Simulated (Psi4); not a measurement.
**SnNH5 (SMILES [H][Sn]([H])([H])[NH2]) at PBE0/def2-TZVPD (core potential, sweep point 4)**

Aim: the vertical electron affinity of SnNH5 at PBE0/def2-TZVPD (core potential, sweep point 4), from 2 runs. Input form: a Python script.

Program for the calculation: Psi4 1.11.

**1. The system as given**

SnNH5 has 7 atoms, charge 0, and is taken as a singlet. As SMILES, `[H][Sn]([H])([H])[NH2]`. Geometry: a GFN2-xTB relaxation, a rough one for these elements and not checked as a minimum.

Bond lengths: Sn1–N2 1.998 Å, N2–H3 1.010 Å, N2–H4 1.010 Å, Sn1–H5 1.650 Å, Sn1–H6 1.649 Å, Sn1–H7 1.675 Å. Angles: Sn1–N2–H3 116.0°, Sn1–N2–H4 116.2°, N2–Sn1–H5 104.9°, N2–Sn1–H6 105.0°, N2–Sn1–H7 115.7°, H3–N2–H4 107.0°, H5–Sn1–H6 111.7°, H5–Sn1–H7 109.7°, H6–Sn1–H7 109.7°.

**2. The energy at PBE0/def2-TZVPD (core potential, sweep point 4)**

The input, h5nsn.py:

```python
import psi4

psi4.set_memory('1600 MB')
psi4.set_num_threads(1)
psi4.core.set_output_file('h5nsn.out', False)

m = psi4.geometry("""
0 1
Sn    -0.002930     0.001590    -0.763630
N      0.111900     0.224860     1.218650
H      0.691400    -0.443590     1.706560
H     -0.767260     0.270880     1.712930
H      1.563610    -0.007840    -1.282300
H     -0.813190     1.336030    -1.296130
H     -0.783530    -1.381930    -1.296080
symmetry c1
""")

options = {'basis': 'def2-TZVPD', 'puream': True, 'scf_type': 'pk', 'dft_radial_points': 99, 'dft_spherical_points': 590}
psi4.set_options(options)

energy_value, wavefunction = psi4.energy("pbe0", molecule=m, return_wfn=True)
print('E =', round(energy_value, 9))
```

Started as:

```bash
$ python h5nsn.py
```

h5nsn.out:

```text
[...]
    !!!  WARNING: ECP capability is in beta. Please check occupations closely.  !!!
[...]
  Running in c1 symmetry.
[...]
  Nuclear repulsion =   83.690365640723101
[...]
  Multiplicity = 1
[...]
  Nalpha       = 17
  Nbeta        = 17
[...]
    Number of basis functions: 138
[...]
   @RKS iter   1:  -271.50762033526092   -9.44637e-01   7.63684e-03 ADIIS/DIIS
[...]
   @RKS iter   8:  -271.99323877753665   -1.31758e-07   6.10034e-07 DIIS
[...]
    Orbital Energies [Eh]
    ---------------------
    Doubly Occupied:
       1A    -14.358193     2A     -5.136363     3A     -3.469198
       4A     -3.468953     5A     -3.468099     6A     -1.042629
       7A     -1.037957     8A     -1.036654     9A     -1.031701
      10A     -1.031396    11A     -0.845369    12A     -0.536019
      13A     -0.482273    14A     -0.377725    15A     -0.338355
      16A     -0.337070    17A     -0.263792
[...]
  @RKS Final Energy:  -271.99323877753665
   => Energetics <=
    Nuclear Repulsion Energy =             83.6903656407231011
    One-Electron Energy =                -620.4951859324696670
    Two-Electron Energy =                 285.2342085806059231
    DFT Exchange-Correlation Energy =     -20.4226270663960605
    Empirical Dispersion Energy =           0.0000000000000000
    VV10 Nonlocal Energy =                  0.0000000000000000
    Total Energy =                       -271.9932387775366465
[...]
 Multipole Moments:
 ------------------------------------------------------------------------------------
     Multipole            Electronic (a.u.)      Nuclear  (a.u.)        Total (a.u.)
 ------------------------------------------------------------------------------------
 L = 1.  Multiply by 2.5417464519 to convert [e a0] to [Debye]
 Dipole X            :         -0.8078377            0.6411395           -0.1666982
 Dipole Y            :         -1.5142633            1.1739807           -0.3402826
 Dipole Z            :        -18.0928388           18.1739461            0.0811073
 Magnitude           :                                                    0.3875034
[...]
```

The script printed:

```text
E = -271.993238778
```

Wall time 20 s (1 thread of Intel Xeon 6975P-C (Granite Rapids), shared host); peak memory 1 GiB.

**3. The doublet anion, same level**

The input, h5nsn.py:

```python
import psi4

psi4.set_memory('1600 MB')
psi4.set_num_threads(1)
psi4.set_output_file('psi4.out', False)

geom = psi4.geometry("""
-1 2
Sn    -0.002930     0.001590    -0.763630
N      0.111900     0.224860     1.218650
H      0.691400    -0.443590     1.706560
H     -0.767260     0.270880     1.712930
H      1.563610    -0.007840    -1.282300
H     -0.813190     1.336030    -1.296130
H     -0.783530    -1.381930    -1.296080
symmetry c1
""")

options = {'reference': 'uks', 'puream': True, 'scf_type': 'pk', 'dft_radial_points': 99, 'dft_spherical_points': 590, 'maxiter': 150}
psi4.set_options(options)

e, wfn = psi4.energy("pbe0/def2-TZVPD", molecule=geom, return_wfn=True)
print('E =', round(e, 9))
```

Started as:

```bash
$ python h5nsn.py
```

psi4.out:

```text
[...]
    !!!  WARNING: ECP capability is in beta. Please check occupations closely.  !!!
[...]
  Running in c1 symmetry.
[...]
  Nuclear repulsion =   83.690365640723101
[...]
  Multiplicity = 2
[...]
  Nalpha       = 18
  Nbeta        = 17
[...]
    Number of basis functions: 138
[...]
   @UKS iter   1:  -271.12895905783915   -5.65975e-01   9.15526e-03 DIIS/ADIIS
[...]
   @UKS iter  13:  -271.96132362830389   -9.16790e-08   3.41998e-07 DIIS
[...]
   @S^2 Observed:                7.505899549E-01
[...]
    Orbital Energies [Eh]
    ---------------------
    Alpha Occupied:
       1A    -14.192494     2A     -4.976503     3A     -3.309685
       4A     -3.309212     5A     -3.307833     6A     -0.882050
       7A     -0.878575     8A     -0.877458     9A     -0.871791
      10A     -0.871712    11A     -0.680813    12A     -0.379450
      13A     -0.316458    14A     -0.218655    15A     -0.184680
      16A     -0.183823    17A     -0.102574    18A      0.073330
    Alpha Virtual:
      19A      0.125475    20A      0.144994    21A      0.160245
      22A      0.160946    23A      0.166976    24A      0.179894
      25A      0.183369    26A      0.191358    27A      0.226451
[...]
  @UKS Final Energy:  -271.96132362830389
   => Energetics <=
    Nuclear Repulsion Energy =             83.6903656407231011
    One-Electron Energy =                -625.9038770256038333
    Two-Electron Energy =                 290.7594497978926142
    DFT Exchange-Correlation Energy =     -20.5072620413157942
    Empirical Dispersion Energy =           0.0000000000000000
    VV10 Nonlocal Energy =                  0.0000000000000000
    Total Energy =                       -271.9613236283038873
[...]
 Multipole Moments:
 ------------------------------------------------------------------------------------
     Multipole            Electronic (a.u.)      Nuclear  (a.u.)        Total (a.u.)
 ------------------------------------------------------------------------------------
 L = 1.  Multiply by 2.5417464519 to convert [e a0] to [Debye]
 Dipole X            :         -0.4684278            0.6411395            0.1727117
 Dipole Y            :         -0.8891748            1.1739807            0.2848059
 Dipole Z            :        -19.9227163           18.1739461           -1.7487702
 Magnitude           :                                                    1.7802081
[...]
```

Standard output:

```text
E = -271.961323628
```

Run time: 36 s. Hardware: 1 thread of Intel Xeon 6975P-C (Granite Rapids), shared host; peak memory 1.1 GiB.

**4. Summary of results**

At PBE0/def2-TZVPD (core potential, sweep point 4):

| quantity | value |
| --- | --- |
| singlet SnNH5: total energy | -271.99324 Eh |
| singlet SnNH5: dipole moment | 0.98 D |
| singlet SnNH5: HOMO energy | -7.18 eV |
| singlet SnNH5: LUMO energy | -0.29 eV |
| singlet SnNH5: HOMO–LUMO gap | 6.88 eV |
| doublet anion: total energy | -271.96132 Eh |
| doublet anion: HOMO energy (highest over α and β) | 2.00 eV |
| doublet anion: LUMO energy (lowest over α and β) | 3.39 eV |
| doublet anion: ⟨S²⟩ | 0.751 |
| vertical electron affinity (to the doublet anion) | -0.868 eV |

In words: The anion lies 0.87 eV (20.0 kcal/mol) above the neutral: the electron isn't bound at this level, and such a value depends on the basis. The HOMO (doublet anion) lies at positive energy, 2.00 eV; only total energies tell whether the electron is bound.
